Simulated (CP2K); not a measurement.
# C2H8ClNSi (SMILES CNC[SiH2]Cl): GFN1-xTB

What is the vertical ionisation energy of C2H8ClNSi at GFN1-xTB? 

The calculation is run with CP2K 2026.2.

3 further runs of the same task are left out: 1 that didn't finish, 2 set aside as unsound or not needed.

## (1) The molecule

C2H8ClNSi: 13 atoms, total charge 0, spin state singlet. SMILES: `CNC[SiH2]Cl`. Geometry: a rough force-field guess. This is one conformer, not always the lowest.

Bond lengths: C1–N2 1.409 Å, N2–C3 1.467 Å, C3–Si4 1.903 Å, Si4–Cl5 2.108 Å, C1–H6 1.069 Å, C1–H7 1.143 Å, C1–H8 1.079 Å, N2–H9 1.028 Å, C3–H10 1.141 Å, C3–H11 1.066 Å, Si4–H12 1.429 Å, Si4–H13 1.493 Å. Some angles: C1–N2–C3 111.6°, N2–C3–Si4 117.6°, C3–Si4–Cl5 106.3°, C1–N2–H9 107.4°, C3–N2–H9 110.6°, N2–C1–H6 116.6°, N2–C1–H7 110.7°, N2–C1–H8 110.1°, N2–C3–H10 104.5°, N2–C3–H11 111.7°.

## (2) Energy and gradient at GFN1-xTB

molecule.pdb

```
HETATM    1 C    MOL A   1      -1.526  -0.617   0.533  1.00  0.00           C
HETATM    2 N    MOL A   1      -0.204  -0.577   1.018  1.00  0.00           N
HETATM    3 C    MOL A   1       0.768  -0.467  -0.075  1.00  0.00           C
HETATM    4 Si   MOL A   1       1.216   1.279  -0.684  1.00  0.00          SI
HETATM    5 Cl   MOL A   1      -0.279   1.824  -2.067  1.00  0.00          CL
HETATM    6 H    MOL A   1      -1.740  -1.350  -0.215  1.00  0.00           H
HETATM    7 H    MOL A   1      -1.823   0.393   0.088  1.00  0.00           H
HETATM    8 H    MOL A   1      -2.219  -0.730   1.352  1.00  0.00           H
HETATM    9 H    MOL A   1      -0.048  -1.440   1.555  1.00  0.00           H
HETATM   10 H    MOL A   1       1.751  -0.829   0.378  1.00  0.00           H
HETATM   11 H    MOL A   1       0.548  -1.145  -0.868  1.00  0.00           H
HETATM   12 H    MOL A   1       2.459   1.312  -1.389  1.00  0.00           H
HETATM   13 H    MOL A   1       1.118   2.312   0.389  1.00  0.00           H
END
```

mol.inp

```
&GLOBAL
  PROJECT mol
  RUN_TYPE ENERGY_FORCE
  PRINT_LEVEL MEDIUM
&END GLOBAL
&FORCE_EVAL
  METHOD QS
  &DFT
    CHARGE 0
    MULTIPLICITY 1
    &QS
      METHOD XTB
      EPS_DEFAULT 1.0E-10
      &XTB
        GFN_TYPE 1
        CHECK_ATOMIC_CHARGES F
      &END XTB
    &END QS
    &POISSON
      PERIODIC NONE
      POISSON_SOLVER ANALYTIC
    &END POISSON
    &SCF
      SCF_GUESS ATOMIC
      EPS_SCF 1.0E-06
      MAX_SCF 50
      &OT ON
        MINIMIZER CG
        PRECONDITIONER FULL_ALL
      &END OT
      &OUTER_SCF
        EPS_SCF 1.0E-06
        MAX_SCF 8
      &END OUTER_SCF
    &END SCF
    &PRINT
      &MOMENTS
        PERIODIC F
        REFERENCE COM
        MAX_MOMENT 1
      &END MOMENTS
      &MO_CUBES
        NLUMO 1
        NHOMO -1
        WRITE_CUBE F
      &END MO_CUBES
      &HIRSHFELD OFF
      &END HIRSHFELD
    &END PRINT
  &END DFT
  &SUBSYS
    &CELL
      ABC [angstrom] 20.7 19.8 19.6
      PERIODIC NONE
    &END CELL
    &TOPOLOGY
      COORD_FILE_NAME molecule.pdb
      COORD_FILE_FORMAT PDB
      CONN_FILE_FORMAT OFF
      &CENTER_COORDINATES
      &END CENTER_COORDINATES
    &END TOPOLOGY
  &END SUBSYS
  &PRINT
    &FORCES ON
    &END FORCES
  &END PRINT
&END FORCE_EVAL
```

On the command line:

```console
$ OMP_NUM_THREADS=1 cp2k.psmp mol.inp > mol.out
```

Standard output:

```text
CP2K| version string:                                       CP2K version 2026.2
[...]
 GLOBAL| Method name                                                        CP2K
[...]
 GLOBAL| Run type                                                   ENERGY_FORCE
[...]
                             - Atoms:                                         13
[...]
                             - Spherical basis functions:                     46
[...]
 Number of electrons:                                                         32
[...]
     1 OT CG       0.15E+00    0.0     0.03175388       -17.8591132332 -1.79E+01
[...]
     9 OT CG       0.11E+00    0.0     0.00000067       -17.8968556396 -1.59E-10
  *** SCF run converged in     9 steps ***
[...]
 TB_DIPOLE| Moment [Debye]          0.72301759      -1.24534980       0.37805234
 TB_DIPOLE| Derivative [a.u.]       0.00000000       0.00000000       0.00000000
[...]
 ENERGY| Total FORCE_EVAL ( QS ) energy [hartree]            -17.896855639571800
 FORCES| Atomic forces [hartree/bohr]
 FORCES|   Atom     x               y               z               |f|
 FORCES|      1 -3.90755294E-02  4.62527595E-02 -1.07424769E-02   6.14948418E-02
 FORCES|      2  1.66987431E-02 -2.67159690E-03  1.77106309E-02   2.44877908E-02
 FORCES|      3  4.10097781E-02  7.56410538E-03  2.24050973E-02   4.73392646E-02
 FORCES|      4 -3.96136538E-02  2.07129629E-02 -8.52613238E-03   4.55078381E-02
 FORCES|      5  2.07774679E-02 -4.53531533E-03  1.59449950E-02   2.65803523E-02
 FORCES|      6  7.41745750E-04 -1.65884252E-02 -1.26699002E-02   2.08866563E-02
 FORCES|      7  1.08012712E-02 -2.00272266E-02  6.38197551E-03   2.36323269E-02
 FORCES|      8 -4.18146242E-03 -6.31285033E-03  9.60705622E-03   1.22324256E-02
 FORCES|      9  3.53325243E-03  4.55049637E-03 -6.77300363E-03   8.89182029E-03
 FORCES|     10 -1.50720075E-02  2.04903618E-04 -7.07725439E-03   1.66521748E-02
 FORCES|     11 -5.21140456E-03 -1.77654563E-02 -1.61501572E-02   2.45682265E-02
 FORCES|     12  5.77936565E-03 -4.93577451E-04 -1.40486809E-03   5.96811029E-03
 FORCES|     13  3.81243354E-03 -1.08907796E-02 -8.70596216E-03   1.44546708E-02
[...]
```

Wall time 1.2 s (1 thread of AMD EPYC 7R43 (Zen 3), shared host); peak memory 0.19 GiB.

## (3) The doublet cation, same level

molecule.pdb is that of step 2.

calc.inp

```
&GLOBAL
 PROJECT_NAME calc
 RUN_TYPE ENERGY_FORCE
 PRINT_LEVEL MEDIUM
&END

&FORCE_EVAL
 METHOD Quickstep
 &DFT
  CHARGE 1
  MULTIPLICITY 2
  UKS T
  &QS
   METHOD XTB
   EPS_DEFAULT 1.0E-10
   &XTB
    GFN_TYPE 1
    CHECK_ATOMIC_CHARGES F
   &END
  &END
  ! no periodic images
  &POISSON
   PERIODIC NONE
   POISSON_SOLVER ANALYTIC
  &END
  ! self-consistent field
  &SCF
   SCF_GUESS ATOMIC
   EPS_SCF 1.0E-06
   MAX_SCF 100
   ADDED_MOS 8
   &DIAGONALIZATION
    ALGORITHM STANDARD
   &END
   &MIXING
    METHOD BROYDEN_MIXING
    ALPHA 0.2
    NBUFFER 8
   &END
  &END
  ! extra output
  &PRINT
   &MOMENTS
    PERIODIC F
    REFERENCE COM
    MAX_MOMENT 1
   &END
   &MO ON
    ENERGIES T
    OCCUPATION_NUMBERS T
    NDIGITS 6
    &EACH
     QS_SCF 0
    &END
    ADD_LAST NUMERIC
   &END
   &HIRSHFELD OFF
   &END
  &END
 &END
 ! structure
 &SUBSYS
  &CELL
   ABC 20.7 19.8 19.6
   PERIODIC NONE
  &END
  &TOPOLOGY
   COORD_FILE_NAME molecule.pdb
   COORD_FILE_FORMAT PDB
   CONN_FILE_FORMAT OFF
   &CENTER_COORDINATES
   &END
  &END
 &END
 ! extra output
 &PRINT
  &FORCES ON
  &END
 &END
&END
```

On the command line:

```console
$ OMP_NUM_THREADS=1 cp2k.psmp calc.inp > calc.out
```

Standard output:

```text
CP2K| version string:                                       CP2K version 2026.2
[...]
 GLOBAL| Method name                                                        CP2K
[...]
 GLOBAL| Run type                                                   ENERGY_FORCE
[...]
                             - Atoms:                                         13
[...]
                             - Spherical basis functions:                     46
[...]
 Number of electrons:                                                         16
[...]
     1 NoMix/Diag. 0.20E+00    0.0     0.26537424       -17.3449148730 -1.73E+01
[...]
    47 Broy./Diag. 0.20E+00    0.0     0.00000063       -17.3946742330 -4.47E-07
  *** SCF run converged in    47 steps ***
[...]
 TB_DIPOLE| Moment [Debye]          0.49754643      -3.85585976       2.74337950
 TB_DIPOLE| Derivative [a.u.]       0.00000000       0.00000000       0.00000000
[...]
 ENERGY| Total FORCE_EVAL ( QS ) energy [hartree]            -17.394674164460472
 FORCES| Atomic forces [hartree/bohr]
 FORCES|   Atom     x               y               z               |f|
 FORCES|      1 -3.73707166E-02  4.95764354E-02  3.83310702E-04   6.20849445E-02
 FORCES|      2  2.27316731E-02 -2.47565212E-02 -3.87763644E-02   5.13149173E-02
 FORCES|      3  2.23603174E-02 -1.95589444E-02  5.78059065E-02   6.49927606E-02
 FORCES|      4 -3.80831555E-02  4.65287653E-02 -2.58530150E-02   6.54494547E-02
 FORCES|      5  2.72985069E-02 -1.07128375E-02  2.52113539E-02   3.86728035E-02
 FORCES|      6  3.29252588E-03 -1.30573848E-02 -1.07439670E-02   1.72269803E-02
 FORCES|      7  1.13940170E-02 -2.00910222E-02  4.81636964E-03   2.35938596E-02
 FORCES|      8 -3.78082197E-03 -6.62351039E-03  9.19489381E-03   1.19461951E-02
 FORCES|      9  7.19658629E-03  1.50629230E-02  8.72576693E-03   1.88367065E-02
 FORCES|     10 -1.51038228E-02  6.78624441E-03 -7.60705546E-03   1.82221258E-02
 FORCES|     11 -9.20879299E-03 -5.86221864E-03 -1.68507237E-02   2.00777082E-02
 FORCES|     12  6.90727838E-03 -4.46650471E-03 -1.18128760E-03   8.30996988E-03
 FORCES|     13  2.36640504E-03 -1.28254243E-02 -5.12518831E-03   1.40128133E-02
[...]
```

Run time: 1.2 s. Hardware: 1 thread of AMD EPYC 7R43 (Zen 3), shared host; peak memory 0.18 GiB.

## (4) Summary of results

At GFN1-xTB:

| quantity | value |
| --- | --- |
| singlet C2H8ClNSi: total energy | -17.89686 Eh |
| singlet C2H8ClNSi: dipole moment (from atomic charges alone) | 1.49 D |
| singlet C2H8ClNSi: HOMO energy | -10.47 eV |
| singlet C2H8ClNSi: dispersion energy | -13.37 kJ/mol |
| singlet C2H8ClNSi: largest force on an atom | 3.162 eV/Å |
| doublet cation: total energy | -17.39467 Eh |
| doublet cation: HOMO energy (highest over α and β) | -16.60 eV |
| doublet cation: LUMO energy (lowest over α and β) | -16.60 eV |
| doublet cation: dispersion energy | -13.37 kJ/mol |
| doublet cation: largest force on an atom | 3.366 eV/Å |
| vertical ionisation energy (to the doublet cation) | 13.665 eV |

**Reading.** Removing an electron at fixed nuclei costs 13.67 eV (1318 kJ/mol). The largest force (singlet C2H8ClNSi) is 3.16 eV/Å: the shape isn't a stationary point for this species at this level. No empirical shift is applied, and without it xTB methods put this difference several eV too high. The dipole (singlet C2H8ClNSi) comes from point charges on the atoms alone, without atomic dipoles, so it is partial.
